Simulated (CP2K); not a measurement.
# C2H4SSi (SMILES C=C1[SiH2]S1) at GFN0-xTB

What is the vertical singlet–triplet gap of C2H4SSi at GFN0-xTB? 

Program for the calculation: CP2K 2026.2.

1 further run of the same task is left out (set aside as unsound or not needed).

## (1) The molecule

The species is C2H4SSi (8 atoms), meant as a singlet with charge 0. SMILES: `C=C1[SiH2]S1`. The shape is that of a GFN2-xTB optimisation.

Bond lengths: C1–C2 1.316 Å, C2–Si3 1.842 Å, C2–S4 1.791 Å, Si3–S4 2.168 Å, C1–H5 1.078 Å, C1–H6 1.078 Å, Si3–H7 1.448 Å, Si3–H8 1.448 Å. Some angles: C1–C2–Si3 153.9°, C1–C2–S4 132.8°, Si3–C2–S4 73.3°, C2–Si3–S4 52.3°, C2–S4–Si3 54.5°, C2–C1–H5 122.1°, C2–C1–H6 120.9°, C2–Si3–H7 119.2°, C2–Si3–H8 119.1°, S4–Si3–H7 114.2°.

## (2) Energy and gradient at GFN0-xTB

File qs.inp:

```
&FORCE_EVAL
   METHOD QUICKSTEP
   &DFT
      &QS
         METHOD XTB
         EPS_DEFAULT 1.0E-10
         &XTB
            GFN_TYPE 0
            CHECK_ATOMIC_CHARGES F
         &END XTB
      &END QS
      # cluster boundary conditions
      &POISSON
         PERIODIC NONE
         POISSON_SOLVER ANALYTIC
      &END POISSON
      &SCF
         SCF_GUESS ATOMIC
         EPS_SCF 1.0E-07
         MAX_SCF 150
         ADDED_MOS 8
         &DIAGONALIZATION
            ALGORITHM STANDARD
         &END DIAGONALIZATION
         &MIXING
            METHOD DIRECT_P_MIXING
            ALPHA 0.4
         &END MIXING
      &END SCF
      # extra output
      &PRINT
         &MOMENTS
            PERIODIC F
            REFERENCE COM
            MAX_MOMENT 1
         &END MOMENTS
         &MO ON
            ENERGIES T
            OCCUPATION_NUMBERS T
            NDIGITS 6
            &EACH
               QS_SCF 0
            &END EACH
            ADD_LAST NUMERIC
         &END MO
         &HIRSHFELD OFF
         &END HIRSHFELD
      &END PRINT
   &END DFT
   # atoms, cell and kinds
   &SUBSYS
      # vacuum box
      &CELL
         ABC 11.2 12.2 10.8
         PERIODIC NONE
      &END CELL
      &COORD
         UNIT bohr
         C     -1.2623559     2.7337156    -0.4582964
         C     -0.3052097     0.4394369    -0.4813510
         Si     1.2260921    -2.3247978     0.9788592
         S      0.0343741    -1.8866081    -2.9166978
         H     -2.0553228     3.5917080    -2.1276615
         H     -1.2815934     3.8413786     1.2509609
         H      3.9409293    -2.3166908     1.3276271
         H     -0.2968949    -4.0781424     2.4265595
      &END COORD
      &TOPOLOGY
         &CENTER_COORDINATES
         &END CENTER_COORDINATES
      &END TOPOLOGY
   &END SUBSYS
   &PRINT
      &FORCES ON
      &END FORCES
   &END PRINT
&END FORCE_EVAL
&GLOBAL
   PROJECT_NAME qs
   RUN_TYPE ENERGY_FORCE
   PRINT_LEVEL MEDIUM
&END GLOBAL
```

Run with:

```
$ OMP_NUM_THREADS=1 cp2k.psmp -i qs.inp -o qs.out
```

Log:

```text
CP2K| version string:                                       CP2K version 2026.2
[...]
 GLOBAL| Method name                                                        CP2K
[...]
 GLOBAL| Run type                                                   ENERGY_FORCE
[...]
                             - Atoms:                                          8
[...]
                             - Spherical basis functions:                     34
[...]
 Number of electrons:                                                         22
[...]
 TB_DIPOLE| Moment [Debye]          1.73723629      -1.52299757       4.24803816
 TB_DIPOLE| Derivative [a.u.]       0.00000000       0.00000000       0.00000000
[...]
 ENERGY| Total FORCE_EVAL ( QS ) energy [hartree]            -11.481586211095108
 FORCES| Atomic forces [hartree/bohr]
 FORCES|   Atom     x               y               z               |f|
 FORCES|      1 -7.21256138E-04  8.27264052E-04 -1.67330558E-03   2.00113162E-03
 FORCES|      2  5.84636641E-03 -4.65478225E-03  1.51688361E-02   1.69097779E-02
 FORCES|      3 -2.16359022E-03 -2.49683536E-03 -1.26562495E-02   1.30803655E-02
 FORCES|      4  3.03633443E-03 -6.20576210E-03  1.74510903E-03   7.12574315E-03
 FORCES|      5 -3.14931692E-03  4.33922667E-03 -5.08137986E-03   7.38698223E-03
 FORCES|      6 -5.02379394E-04  2.92487103E-03  2.81777291E-03   4.09232206E-03
 FORCES|      7 -7.94889409E-03 -1.52719722E-04  1.58197620E-03   8.10622534E-03
 FORCES|      8  5.60273592E-03  5.41873768E-03 -1.90275935E-03   8.02333229E-03
 FORCES| Sum     7.63278329E-17  7.89299182E-17  1.40512602E-16
 FORCES| Total atomic force                                       1.78324595E-16
[...]
```

Wall time 0.22 s (1 thread of Arm Neoverse V2, shared host).

## (3) The triplet, same level

File run.inp:

```
&GLOBAL
  PROJECT_NAME run
  RUN_TYPE ENERGY_FORCE
  PRINT_LEVEL MEDIUM
&END

&FORCE_EVAL
  METHOD QUICKSTEP
  &DFT
    MULTIPLICITY 3
    UKS T
    # Quickstep
    &QS
      METHOD XTB
      EPS_DEFAULT 1.0E-10
      &XTB
        GFN_TYPE 0
        CHECK_ATOMIC_CHARGES F
      &END
    &END
    # no periodic images
    &POISSON
      PERIODIC NONE
      POISSON_SOLVER ANALYTIC
    &END
    &SCF
      SCF_GUESS ATOMIC
      EPS_SCF 1.0E-07
      MAX_SCF 150
      ADDED_MOS 8
      &DIAGONALIZATION
        ALGORITHM STANDARD
      &END
      &MIXING
        METHOD DIRECT_P_MIXING
        ALPHA 0.4
      &END
    &END
    &PRINT
      &MOMENTS
        PERIODIC F
        REFERENCE COM
        MAX_MOMENT 1
      &END
      &MO ON
        ENERGIES T
        OCCUPATION_NUMBERS T
        NDIGITS 6
        &EACH
          QS_SCF 0
        &END
        ADD_LAST NUMERIC
      &END
      &HIRSHFELD OFF
      &END
    &END
  &END
  # structure
  &SUBSYS
    # vacuum box
    &CELL
      ABC 11.2 12.2 10.8
      PERIODIC NONE
    &END
    &COORD
      UNIT bohr
      C     -1.2623559     2.7337156    -0.4582964
      C     -0.3052097     0.4394369    -0.4813510
      Si     1.2260921    -2.3247978     0.9788592
      S      0.0343741    -1.8866081    -2.9166978
      H     -2.0553228     3.5917080    -2.1276615
      H     -1.2815934     3.8413786     1.2509609
      H      3.9409293    -2.3166908     1.3276271
      H     -0.2968949    -4.0781424     2.4265595
    &END
    &TOPOLOGY
      &CENTER_COORDINATES
      &END
    &END
  &END
  &PRINT
    &FORCES ON
    &END
  &END
&END
```

Run with:

```
$ OMP_NUM_THREADS=1 cp2k.psmp -i run.inp > run.out 2>&1
```

Log:

```text
CP2K| version string:                                       CP2K version 2026.2
[...]
 GLOBAL| Method name                                                        CP2K
[...]
 GLOBAL| Run type                                                   ENERGY_FORCE
[...]
                             - Atoms:                                          8
[...]
                             - Spherical basis functions:                     34
[...]
 Number of electrons:                                                         12
[...]
 TB_DIPOLE| Moment [Debye]          3.06812438      -5.53834391       2.90120154
 TB_DIPOLE| Derivative [a.u.]       0.00000000       0.00000000       0.00000000
[...]
 ENERGY| Total FORCE_EVAL ( QS ) energy [hartree]            -11.353101935440282
 FORCES| Atomic forces [hartree/bohr]
 FORCES|   Atom     x               y               z               |f|
 FORCES|      1 -3.48454238E-02  8.90612516E-02  9.87487425E-03   9.61437633E-02
 FORCES|      2  3.45257072E-02 -9.14757172E-02 -1.54136322E-02   9.89818739E-02
 FORCES|      3 -1.95373419E-03  3.05735672E-03 -2.31643210E-03   4.30469105E-03
 FORCES|      4  1.65715708E-03 -6.61386624E-04  5.26613516E-03   5.56019617E-03
 FORCES|      5 -1.13836886E-03  4.07574358E-04 -3.52685354E-03   3.72836377E-03
 FORCES|      6 -9.91757337E-04  4.25301258E-03  2.89773409E-03   5.24104584E-03
 FORCES|      7 -2.95972355E-03 -4.07995034E-03  2.72396922E-03   5.72939496E-03
 FORCES|      8  5.70614336E-03 -5.62141008E-04  4.94205080E-04   5.75502504E-03
 FORCES| Sum     2.60208521E-18 -5.39932682E-17 -2.15973073E-16
 FORCES| Total atomic force                                       2.22635154E-16
[...]
```

Run time: 0.22 s. Hardware: 1 thread of Arm Neoverse V2, shared host.

## (4) Outcome

Level: GFN0-xTB.

| quantity | value |
| --- | --- |
| singlet: total energy | -11.48159 Eh |
| singlet: dipole moment (from atomic charges alone) | 4.84 D |
| singlet: HOMO energy | -10.85 eV |
| singlet: LUMO energy | -7.36 eV |
| singlet: HOMO–LUMO gap | 3.50 eV |
| singlet: dispersion energy | -6.29 kJ/mol |
| singlet: largest force on an atom | 0.870 eV/Å |
| triplet: total energy | -11.35310 Eh |
| triplet: dipole moment (from atomic charges alone) | 6.96 D |
| triplet: HOMO energy (highest over α and β) | -7.36 eV |
| triplet: dispersion energy | -6.29 kJ/mol |
| triplet: largest force on an atom | 5.090 eV/Å |
| vertical energy of the triplet above the singlet | 3.496 eV |

**Reading.** The method runs without spin polarisation, so open shells lack the exchange term that lowers high spin: such gaps come out too high and can have the wrong sign. The largest force (singlet) is 0.87 eV/Å: the shape isn't a stationary point for this species at this level. At this shape the triplet lies 3.50 eV (337 kJ/mol) above the singlet. The dipole (singlet) comes from point charges on the atoms alone, without atomic dipoles, so it is partial. The dipole (triplet) comes from point charges on the atoms alone, without atomic dipoles, so it is partial.
